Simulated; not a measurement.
# CH7O2PSi: rigid torsion scan, by script

A script is to give a rigid torsion scan; the system is CH7O2PSi. SMILES: CO[SiH](O)P.

All numbers are computed with the Python package of the program. Level of theory: r2SCAN/6-31G*.

### 1 The structure

Bond lengths: C1–O2 1.418 Å, O2–Si3 1.656 Å, Si3–O4 1.652 Å, Si3–P5 2.199 Å, C1–H6 1.096 Å, C1–H7 1.096 Å, C1–H8 1.095 Å, Si3–H9 1.478 Å, O4–H10 0.970 Å, P5–H11 1.413 Å, P5–H12 1.414 Å. Angles (14 of 17 angles, heavy atoms first): C1–O2–Si3 118.4°, O2–Si3–O4 109.3°, O2–Si3–P5 108.4°, O4–Si3–P5 106.9°, O2–C1–H6 111.3°, O2–C1–H7 111.3°, O2–C1–H8 108.1°, O2–Si3–H9 110.6°, O4–Si3–H9 110.6°, P5–Si3–H9 111.0°, Si3–O4–H10 114.4°, Si3–P5–H11 97.1°, Si3–P5–H12 97.2°, H6–C1–H7 110.2°.

The script holds or builds the structure itself.

### 2 The script

Contents of torsion.py:

```python
import dft as az
from ase import Atoms


def main() -> None:
    atoms = Atoms(["C", "O", "Si", "O", "P", "H", "H", "H", "H", "H", "H", "H"], positions=[
        (2.0529, 0.287, 0.1217),
        (0.8777, -0.0534, -0.5957),
        (-0.5698, -0.0278, 0.2079),
        (-1.0041, 1.5391, 0.4986),
        (-2.109, -0.8846, -1.1082),
        (2.0104, 1.3182, 0.4908),
        (2.2277, -0.4061, 0.9527),
        (2.9032, 0.2107, -0.5633),
        (-0.4756, -0.7846, 1.4735),
        (-1.1396, 2.0717, -0.3001),
        (-1.6618, -2.2243, -1.0526),
        (-3.112, -1.0459, -0.1253),
    ])

    first = (
        az.Crystal.molecule_from_ase(atoms).calculation()
        .basis(gaussian="6-31G*")
        .functional("r2scan")
        .relax(force_tolerance=0.02, max_steps=80)
    )
    atoms.positions = first.run(threads=1).report["positions_ang"]

    start = atoms.get_dihedral(1, 2, 3, 9)
    energies = {}
    for turn in range(0, 360, 40):
        turned = atoms.copy()
        turned.set_dihedral(1, 2, 3, 9, start + turn, indices=[3, 9])
        calc = (
            az.Crystal.molecule_from_ase(turned).calculation()
            .basis(gaussian="6-31G*")
            .functional("r2scan")
        )
        energies[round((start + turn) % 360)] = calc.run(threads=1).report["free_energy_ev"]
    floor = min(energies.values())
    print("dihedral O1-Si2-O3-H9 (deg)   E - E(min) (eV)")
    for angle, e in sorted(energies.items()):
        print(f"{angle:8d} {(e - floor):14.3f}  " + "#" * int(30 * (e - floor) / max(max(energies.values()) - floor, 1e-9)))


if __name__ == "__main__":
    main()
```

### 3 The run

Started as:

```sh
> python torsion.py
```

What it wrote:

```text
dihedral O1-Si2-O3-H9 (deg)   E - E(min) (eV)
      25          0.066  ###########
      65          0.000
     105          0.069  ###########
     145          0.172  #############################
     185          0.174  ##############################
     225          0.120  ####################
     265          0.116  ####################
     305          0.168  ############################
     345          0.169  #############################
```

Run time: 2.2 min. Hardware: 1 thread of Arm Neoverse V2, shared host; peak memory 0.25 GiB.

### 4 Path of the relaxation of run 0

Step by step:

```
step  energy from step 1 (eV)  largest force component (eV/Å)
   1                   0.0000                          0.9977
   2                  -0.0719                          0.4847
   3                  -0.1032                          0.1852
   4                  -0.1079                          0.0920
   5                  -0.1075                          0.1931
   6                  -0.1121                          0.0292
   7                  -0.1135                          0.0375
   8                  -0.0968                          0.6828
   9                  -0.1139                          0.0213
  10                  -0.1124                          0.1085
  11                  -0.1143                          0.0205
  12                  -0.1146                          0.0332
  13                  -0.1146                          0.0183
```

Step 1 is the start. Steps 5, 8, 10 were tried and not accepted.

Before: Bond lengths: C1–O2 1.418 Å, O2–Si3 1.656 Å, Si3–O4 1.652 Å, Si3–P5 2.199 Å, C1–H6 1.096 Å, C1–H7 1.096 Å, C1–H8 1.095 Å, Si3–H9 1.478 Å, O4–H10 0.970 Å, P5–H11 1.413 Å, P5–H12 1.414 Å. Angles (14 of 17 angles, heavy atoms first): C1–O2–Si3 118.4°, O2–Si3–O4 109.3°, O2–Si3–P5 108.4°, O4–Si3–P5 106.9°, O2–C1–H6 111.3°, O2–C1–H7 111.3°, O2–C1–H8 108.1°, O2–Si3–H9 110.6°, O4–Si3–H9 110.6°, P5–Si3–H9 111.0°, Si3–O4–H10 114.4°, Si3–P5–H11 97.1°, Si3–P5–H12 97.2°, H6–C1–H7 110.2°.

After: Bond lengths: C1–O2 1.426 Å, O2–Si3 1.656 Å, Si3–O4 1.661 Å, Si3–P5 2.251 Å, C1–H6 1.099 Å, C1–H7 1.100 Å, C1–H8 1.095 Å, Si3–H9 1.487 Å, O4–H10 0.968 Å, P5–H11 1.424 Å, P5–H12 1.426 Å. Angles (14 of 17 angles, heavy atoms first): C1–O2–Si3 120.5°, O2–Si3–O4 114.0°, O2–Si3–P5 102.8°, O4–Si3–P5 110.4°, O2–C1–H6 111.1°, O2–C1–H7 111.3°, O2–C1–H8 107.7°, O2–Si3–H9 110.2°, O4–Si3–H9 103.0°, P5–Si3–H9 116.9°, Si3–O4–H10 115.3°, Si3–P5–H11 94.9°, Si3–P5–H12 94.5°, H6–C1–H7 108.8°.

Run 0 is this relaxation; the runs after it count from 1.

### 5 The runs side by side

One row for each of the 9 runs:

```
run  turn (°)  energy from run 1 (eV)  SCF cycles  CPU time (s)
  1         0                  0.0000          18           5.3
  2        40                  0.0687          18           5.3
  3        80                  0.1724          18           5.2
  4       120                  0.1742          18           5.2
  5       160                  0.1201          18           5.2
  6       200                  0.1165          18           5.2
  7       240                  0.1681          18           5.2
  8       280                  0.1687          18           5.3
  9       320                  0.0663          18           5.3
```

### 6 What came out

| quantity | value |
| --- | --- |
| runs compared | 9 |
| range of energy | 0.174 eV |
| lowest point, turn (°) | 0 |

The lowest point is at 65° and the highest at 185°, 0.174 eV (16.8 kJ/mol) above it, with the rest of the molecule held. Run 0: The relaxation took 9 moves; the largest shift is 0.261 Å. The scan is rigid and the energies are electronic, in a modest basis. With rigid groups the curve can differ much from the relaxed path, the start wasn't checked as a minimum of this torsion, and equivalent turns needn't return to the same energy.
